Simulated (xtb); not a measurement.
# GeHClF2 (SMILES [F][GeH]([F])[Cl]) at 3 levels

We compute a comparison of 3 runs (GFN-FF, GFN2-xTB, GFN1-xTB) of GeHClF2. 

The calculation is run with xtb 6.7.1.

### Step 1. The molecule

GeHClF2 has 5 atoms, charge 0, and is taken as a singlet. As SMILES, `[F][GeH]([F])[Cl]`. Geometry: relaxed at PBE0-D4/def2-TZVP.

Bond lengths: F1–Ge2 1.713 Å, Ge2–F3 1.713 Å, Ge2–Cl4 2.109 Å, Ge2–H5 1.520 Å. Angles: F1–Ge2–F3 105.2°, F1–Ge2–Cl4 107.8°, F3–Ge2–Cl4 107.8°, F1–Ge2–H5 110.6°, F3–Ge2–H5 110.6°, Cl4–Ge2–H5 114.3°.

### Step 2. Energy and gradient at GFN-FF (run 1)

Input file xcontrol:

```
$chrg 0
$spin 0
$end
```

Input file struc.xyz:

```xyz
5
start
F      1.53760     0.69970    -0.22990
Ge     0.01670    -0.01180     0.11090
F     -1.12560     1.24880    -0.09280
Cl    -0.36000    -1.47030    -1.36550
H     -0.01880    -0.53990     1.53600
```

On the command line:

```bash
xtb struc.xyz -I xcontrol --grad --gfnff | tee struc.out
```

The log of the run:

```text
* xtb version 6.7.1
[...]
         ::                     SUMMARY                     ::
         :::::::::::::::::::::::::::::::::::::::::::::::::::::
         :: total energy              -0.285806152607 Eh    ::
         :: gradient norm              0.036922526049 Eh/a0 ::
         ::.................................................::
         :: bond energy               -0.269717549353 Eh    ::
         :: angle energy               0.020208121897 Eh    ::
         :: torsion energy             0.000000000000 Eh    ::
         :: repulsion energy           0.022612212144 Eh    ::
         :: electrostat energy        -0.057213352274 Eh    ::
         :: dispersion energy         -0.001695585021 Eh    ::
         :: HB energy                  0.000000000000 Eh    ::
         :: XB energy                  0.000000000000 Eh    ::
         :: bonded atm energy          0.000000000000 Eh    ::
         :: external energy            0.000000000000 Eh    ::
         :: add. restraining           0.000000000000 Eh    ::
         :: total charge               0.000000000000 e     ::
[...]
molecular dipole:
                 x           y           z       tot (Debye)
 q only:       -0.171      -0.947       0.477       2.729
           -------------------------------------------------
          | TOTAL ENERGY               -0.285806152607 Eh   |
          | GRADIENT NORM               0.036922526049 Eh/α |
           -------------------------------------------------
########################################################################
[WARNING] Runtime exception occurred
-1- gfnff_setup: Could not read topology file.
########################################################################
[...]
```

Standard error:

```text
normal termination of xtb
```

Wall time 0.014 s (1 thread of Arm Neoverse V1, shared host).

### Step 3. Energy and gradient at GFN2-xTB (run 2)

Input file mol.coord:

```
$coord
      2.905642889225      1.322241369401     -0.434448036051  f
      0.031558426281     -0.022298768271      0.209570627221  ge
     -2.127075725879      2.359889984433     -0.175366584365  f
     -0.680301404865     -2.778464321037     -2.580421023176  cl
     -0.035526851143     -1.020263134685      2.902619327425  h
$end
```

On the command line:

```bash
xtb mol.coord --uhf 0 --json --grad --parallel 1 > mol.out 2> xtb.err
```

The log of the run:

```text
* xtb version 6.7.1
[...]
          :  # basis functions                  29          :
[...]
          :  # electrons                        26          :
[...]
          :  Hamiltonian                  GFN2-xTB          :
[...]
          :  net charge                          0          :
          :  unpaired electrons                  0          :
[...]
   *** convergence criteria satisfied after 12 iterations ***
[...]
         ::                     SUMMARY                     ::
         :::::::::::::::::::::::::::::::::::::::::::::::::::::
         :: total energy             -16.582586525765 Eh    ::
         :: gradient norm              0.027421348286 Eh/a0 ::
         :: HOMO-LUMO gap              7.184451334283 eV    ::
         ::.................................................::
         :: SCC energy               -16.598986801963 Eh    ::
         :: -> isotropic ES            0.010228659393 Eh    ::
         :: -> anisotropic ES          0.000079676998 Eh    ::
         :: -> anisotropic XC         -0.001904572327 Eh    ::
         :: -> dispersion             -0.002605649285 Eh    ::
         :: repulsion energy           0.016400276198 Eh    ::
         :: add. restraining           0.000000000000 Eh    ::
         :: total charge               0.000000000000 e     ::
         :::::::::::::::::::::::::::::::::::::::::::::::::::::
[...]
        13        2.0000           -0.4702849             -12.7971 (HOMO)
        14                         -0.2062612              -5.6127 (LUMO)
[...]
     #   Z          covCN         q      C6AA      α(0)
     1   9          0.717    -0.222    11.474     4.000
     2  32          3.183     0.400   195.011    26.595
     3   9          0.717    -0.222    11.474     4.000
     4  17          0.817    -0.055   100.781    15.357
     5   1          0.933     0.099     1.791     2.093
[...]
molecular dipole:
                 x           y           z       tot (Debye)
 q only:       -0.126      -0.775       0.649
   full:       -0.116      -0.731       0.674       2.544
molecular quadrupole (traceless):
[...]
          | TOTAL ENERGY              -16.582586525765 Eh   |
          | GRADIENT NORM               0.027421348286 Eh/α |
          | HOMO-LUMO GAP               7.184451334283 eV   |
           -------------------------------------------------
[...]
```

Standard error:

```text
normal termination of xtb
```

Wall time 0.026 s (1 thread of Arm Neoverse V1, shared host).

### Step 4. Energy and gradient at GFN1-xTB (run 3)

Input file .CHRG:

```
0
```

Input file .UHF:

```
0
```

Input file geom.xyz:

```xyz
5

F      1.53760000     0.69970000    -0.22990000
Ge     0.01670000    -0.01180000     0.11090000
F     -1.12560000     1.24880000    -0.09280000
Cl    -0.36000000    -1.47030000    -1.36550000
H     -0.01880000    -0.53990000     1.53600000
```

On the command line:

```bash
xtb --json --gfn 1 --grad -- geom.xyz > out.txt 2> xtb.err
```

The log of the run:

```text
* xtb version 6.7.1
[...]
          :  # basis functions                  30          :
[...]
          :  # electrons                        26          :
[...]
          :  Hamiltonian                  GFN1-xTB          :
[...]
          :  net charge                          0          :
          :  unpaired electrons                  0          :
[...]
   *** convergence criteria satisfied after 11 iterations ***
[...]
         ::                     SUMMARY                     ::
         :::::::::::::::::::::::::::::::::::::::::::::::::::::
         :: total energy             -16.840172321130 Eh    ::
         :: gradient norm              0.031349848951 Eh/a0 ::
         :: HOMO-LUMO gap              6.994161599492 eV    ::
         ::.................................................::
         :: SCC energy               -16.860372616258 Eh    ::
         :: -> electrostatic           0.053151416311 Eh    ::
         :: repulsion energy           0.021416830266 Eh    ::
         :: dispersion energy         -0.001216535138 Eh    ::
         :: halogen bond corr.         0.000000000000 Eh    ::
         :: add. restraining           0.000000000000 Eh    ::
         :: total charge               0.000000000000 e     ::
         :::::::::::::::::::::::::::::::::::::::::::::::::::::
[...]
        13        2.0000           -0.4873824             -13.2624 (HOMO)
        14                         -0.2303517              -6.2682 (LUMO)
[...]
     #   Z sym  total        # sym  WBO       # sym  WBO       # sym  WBO
 ---------------------------------------------------------------------------
     1   9      1.178 --     2      1.035
     2  32      4.313 --     4      1.384     3      1.035     1      1.035
                             5      0.858
     3   9      1.178 --     2      1.035
     4  17      1.539 --     2      1.384
     5   1      1.004 --     2      0.858
 ---------------------------------------------------------------------------
[...]
          | TOTAL ENERGY              -16.840172321130 Eh   |
          | GRADIENT NORM               0.031349848951 Eh/α |
          | HOMO-LUMO GAP               6.994161599492 eV   |
           -------------------------------------------------
[...]
```

Standard error:

```text
normal termination of xtb
```

It took 0.022 s on 1 thread of Arm Neoverse V1, shared host.

### Step 5. The series

```csv
run,level,energy (Eh),dipole moment (D),dispersion energy (kJ/mol),largest force (eV/Å),wall time
1,GFN-FF,-0.285806,2.73,-4.45,1.585,0.014 s
2,GFN2-xTB,-16.582587,2.54,-6.84,1.209,0.026 s
3,GFN1-xTB,-16.840172,2.54,-3.19,1.082,0.022 s
```

### Step 6. What came out

| quantity | value |
| --- | --- |
| run 3: total energy | -16.84017 Eh |
| run 3: dipole moment | 2.54 D |
| run 3: HOMO energy | -13.26 eV |
| run 3: LUMO energy | -6.27 eV |
| run 3: HOMO–LUMO gap | 6.99 eV |
| run 3: dispersion energy | -3.19 kJ/mol |
| run 3: largest force on an atom | 1.082 eV/Å |

**Reading.** The dipole moment (its size) runs from 2.54 D (GFN1-xTB) to 2.73 D (GFN-FF). Force-field and semi-empirical energies have zeros of their own, so their totals don't compare. All runs together took 0.062 s, the longest 0.026 s.
